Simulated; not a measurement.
# Cu2Se (Berzelianite): the cost of one run

Program: an electronic-structure code. Level of theory: reference: DFT, HSE06, plane waves, PAW. These are calculated values, not measurements.

1 further run of the same task is left out (for a known fault of the program). Runs told in other sessions of the task aren't counted.

## 1. The structure to begin with

It takes space group F-43m (No. 216, cubic). Conventional cell: a = 5.739 Å, b = 5.739 Å, c = 5.739 Å, α = 90.00°, β = 90.00°, γ = 90.00°. Cu (site symmetry -43m) has 4 Cu at 2.49 Å and 4 Se at 2.49 Å in its first shell of neighbours. Cu (site symmetry -43m) is surrounded by 4 Cu at 2.49 Å and 6 Se at 2.87 Å. Se (site symmetry -43m) is surrounded by 10 Cu at 2.49 to 2.87 Å.

Coordinates:

```cif
data_structure
_symmetry_space_group_name_H-M 'P 1'
_symmetry_Int_Tables_number 1
_cell_length_a 4.0583
_cell_length_b 4.0583
_cell_length_c 4.0583
_cell_angle_alpha 60.000
_cell_angle_beta 60.000
_cell_angle_gamma 60.000
_cell_volume 47.26
loop_
_atom_site_label
_atom_site_type_symbol
_atom_site_fract_x
_atom_site_fract_y
_atom_site_fract_z
_atom_site_occupancy
Cu1 Cu 0.25000 0.25000 0.25000 1
Cu2 Cu 0.50000 0.50000 0.50000 1
Se1 Se 0.00000 0.00000 0.00000 1
```

## 2. The reference run

Input file input.yaml:

```yaml
crystal:
  lattice:
    - [0.0, 2.8696595416, 2.8696595416]
    - [2.8696595416, 0.0, 2.8696595416]
    - [2.8696595416, 2.8696595416, 0.0]
  atoms:
    - { symbol: Cu, position: [0.25, 0.25, 0.25] }
    - { symbol: Cu, position: [0.5, 0.5, 0.5] }
    - { symbol: Se, position: [0.0, 0.0, 0.0] }
kpoints:
  mp_grid: { grid: [4, 4, 4] }
hamiltonian:
  xc: hse06
scf:
  occupations: { method: fermi_dirac, width: 0.02 }
  n_extra_bands: 4
output:
  forces: true
  stress: true
  eigenvalues: true
```

Command:

```console
dft run input.yaml --threads 4 --pin off --max-ram 3686MiB --backend cpu --events-out ev --progress --plain --runs-dir out
```

Q: Estimate wall time and peak memory on 4 threads of Arm Neoverse N1, shared host.

About 16 s, with a peak of 0.8 GiB.
